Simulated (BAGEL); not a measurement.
# GeNH3 (SMILES [N][GeH3]) at UHF/STO-3G (density fitting with qzvpp-jkfit)

Aim: the energy change on altering one bond length of GeNH3 at UHF/STO-3G (density fitting with qzvpp-jkfit), from 2 runs. 

The calculation is run with BAGEL 1.2.2.

6 further runs of the same task are left out: 6 that didn't finish.

## (1) The molecule

GeNH3: 5 atoms, total charge 0, spin state triplet. SMILES: `[N][GeH3]`. Geometry: a GFN2-xTB relaxation, a rough one for these elements and not checked as a minimum.

Bond lengths: N1–Ge2 1.735 Å, Ge2–H3 1.504 Å, Ge2–H4 1.504 Å, Ge2–H5 1.504 Å. Angles: N1–Ge2–H3 111.9°, N1–Ge2–H4 111.9°, N1–Ge2–H5 111.9°, H3–Ge2–H4 106.9°, H3–Ge2–H5 106.9°, H4–Ge2–H5 106.9°.

## (2) A single-point energy at UHF/STO-3G (density fitting with qzvpp-jkfit)

input.json reads:

```json
{ "bagel": [

{
  "title": "molecule",
  "basis": "sto-3g",
  "df_basis": "qzvpp-jkfit",
  "angstrom": true,
  "geometry": [
    { "atom": "N", "xyz": [   -0.957900,    0.020900,    1.433700 ] },
    { "atom": "Ge", "xyz": [    0.005750,   -0.000130,   -0.008750 ] },
    { "atom": "H", "xyz": [   -0.726050,    0.592710,   -1.180850 ] },
    { "atom": "H", "xyz": [    0.400050,   -1.397520,   -0.399400 ] },
    { "atom": "H", "xyz": [    1.278160,    0.784040,    0.155290 ] }
  ]
},
{
  "title": "uhf",
  "nopen": 2
},
{
  "title": "print",
  "file": "orbitals.molden",
  "orbitals": true
}

]}
```

Command:

```
$ BAGEL_NUM_THREADS=1 BAGEL input.json > input.out
```

What it wrote:

```text
* using 1 threads per process

  ===============================================================
  ===============================================================

  *** Geometry ***

  { "atom" : "N", "xyz" : [     -1.810169,      0.039495,      2.709300 ] },
  { "atom" : "Ge", "xyz" : [      0.010866,     -0.000246,     -0.016535 ] },
  { "atom" : "H", "xyz" : [     -1.372036,      1.120060,     -2.231483 ] },
  { "atom" : "H", "xyz" : [      0.755985,     -2.640930,     -0.754757 ] },
  { "atom" : "H", "xyz" : [      2.415372,      1.481621,      0.293456 ] },

  Number of auxiliary basis functions:      397

  Since a DF basis is specified, we compute 2- and 3-index integrals:
    o Being stored without compression. Storage requirement is 0.002 GB

  Number of basis functions:       26
  Number of electrons      :       42

    * METHOD: MOLECULE                             0.08

  *** Open-shell HF ***

  === Nuclear Repulsion ===
   106.9059123773

      * DIIS with orbital gradients will be used.

  === UHF iteration (sto-3g) ===
      0      -2107.14002998          0.02529563           0.02
      1      -2107.19935023          0.00657727           0.02
      2      -2107.20592928          0.00210173           0.02
      3      -2107.20679812          0.00030461           0.02
      4      -2107.20688216          0.00003319           0.02
      5      -2107.20690519          0.00001566           0.02
      6      -2107.20691276          0.00000679           0.02
      7      -2107.20691405          0.00000096           0.02
      8      -2107.20691405          0.00000017           0.02
      9      -2107.20691405          0.00000004           0.02
     10      -2107.20691405          0.00000003           0.02
     11      -2107.20691405          0.00000001           0.02
    * SCF iteration converged.

    * S^2 (UHF) is 2.0150

    * Permanent dipole moment:
           (   -0.284540,     0.006207,     0.426217) a.u.

    * METHOD: UHF                                  0.29

    * METHOD: PRINT                                0.00

  ===============================================================
```

Run time: 0.52 s. Hardware: 1 thread of Arm Neoverse V2, shared host; peak memory 0.081 GiB.

## (3) The distorted shape

input.json reads:

```json
{ "bagel" : [

{
  "title" : "molecule",
  "basis" : "sto-3g",
  "df_basis" : "qzvpp-jkfit",
  "angstrom" : "true",
  "geometry" : [
    { "atom" : "N", "xyz" : [      -0.591999,      -0.275521,       2.019752 ] },
    { "atom" : "Ge", "xyz" : [       0.371651,      -0.296551,       0.577302 ] },
    { "atom" : "H", "xyz" : [      -0.726050,       0.592710,      -1.180850 ] },
    { "atom" : "H", "xyz" : [       0.765951,      -1.693941,       0.186652 ] },
    { "atom" : "H", "xyz" : [       1.644061,       0.487619,       0.741342 ] }
  ]
},

{ "title" : "uhf", "nopen" : 2 },

{ "title" : "print", "file" : "orbitals.molden", "orbitals" : "true" }

]}
```

Command:

```
$ BAGEL_NUM_THREADS=1 BAGEL input.json > input.out
```

What it wrote:

```text
* using 1 threads per process

  ===============================================================
  ===============================================================

  *** Geometry ***

  { "atom" : "N", "xyz" : [     -1.118716,     -0.520659,      3.816778 ] },
  { "atom" : "Ge", "xyz" : [      0.702319,     -0.560400,      1.090943 ] },
  { "atom" : "H", "xyz" : [     -1.372036,      1.120060,     -2.231483 ] },
  { "atom" : "H", "xyz" : [      1.447438,     -3.201085,      0.352721 ] },
  { "atom" : "H", "xyz" : [      3.106825,      0.921466,      1.400933 ] },

  Number of auxiliary basis functions:      397

  Since a DF basis is specified, we compute 2- and 3-index integrals:
    o Being stored without compression. Storage requirement is 0.002 GB

  Number of basis functions:       26
  Number of electrons      :       42

    * METHOD: MOLECULE                             0.08

  *** Open-shell HF ***

  === Nuclear Repulsion ===
   102.7976699859

      * DIIS with orbital gradients will be used.

  === UHF iteration (sto-3g) ===
      0      -2106.96664420          0.02938593           0.02
      1      -2107.05883589          0.01004374           0.02
      2      -2107.08084156          0.00288926           0.02
      3      -2107.08670909          0.00081699           0.02
      4      -2107.09077983          0.00056440           0.02
      5      -2107.09209460          0.00054058           0.02
      6      -2107.09559280          0.00025449           0.02
      7      -2107.09594940          0.00013096           0.02
      8      -2107.09595330          0.00009483           0.02
      9      -2107.09596001          0.00005101           0.02
     10      -2107.09597633          0.00001614           0.02
     11      -2107.09597709          0.00000475           0.02
     12      -2107.09597719          0.00000121           0.02
     13      -2107.09597720          0.00000045           0.02
     14      -2107.09597720          0.00000013           0.02
     15      -2107.09597720          0.00000003           0.02
     16      -2107.09597720          0.00000001           0.02
    * SCF iteration converged.

    * S^2 (UHF) is 2.4649

    * Permanent dipole moment:
           (   -0.312275,     0.006519,     0.468699) a.u.

    * METHOD: UHF                                  0.38

    * METHOD: PRINT                                0.00

  ===============================================================
```

Run time: 0.62 s. Hardware: 1 thread of Arm Neoverse V2, shared host; peak memory 0.081 GiB.

## (4) Results

Level: UHF/STO-3G (density fitting with qzvpp-jkfit).

| quantity | value |
| --- | --- |
| first shape: total energy | -2107.20691 Eh |
| first shape: dipole moment | 1.30 D |
| first shape: ⟨S²⟩ | 2.015 |
| distorted shape: total energy | -2107.09598 Eh |
| distorted shape: dipole moment | 1.43 D |
| distorted shape: ⟨S²⟩ | 2.465 |
| energy change with the Ge2–H3 bond stretched from 1.504 to 2.255 Å | 3.019 eV |

**Reading.** With the Ge2–H3 bond stretched from 1.504 to 2.255 Å the energy rises by 3.02 eV (291 kJ/mol). The first shape isn't relaxed at this level, so the change isn't measured from a minimum. The minimal basis adds a large error of its own. ⟨S²⟩ (distorted shape) is 2.46 where a pure triplet has 2.00: the reference is spin-contaminated.
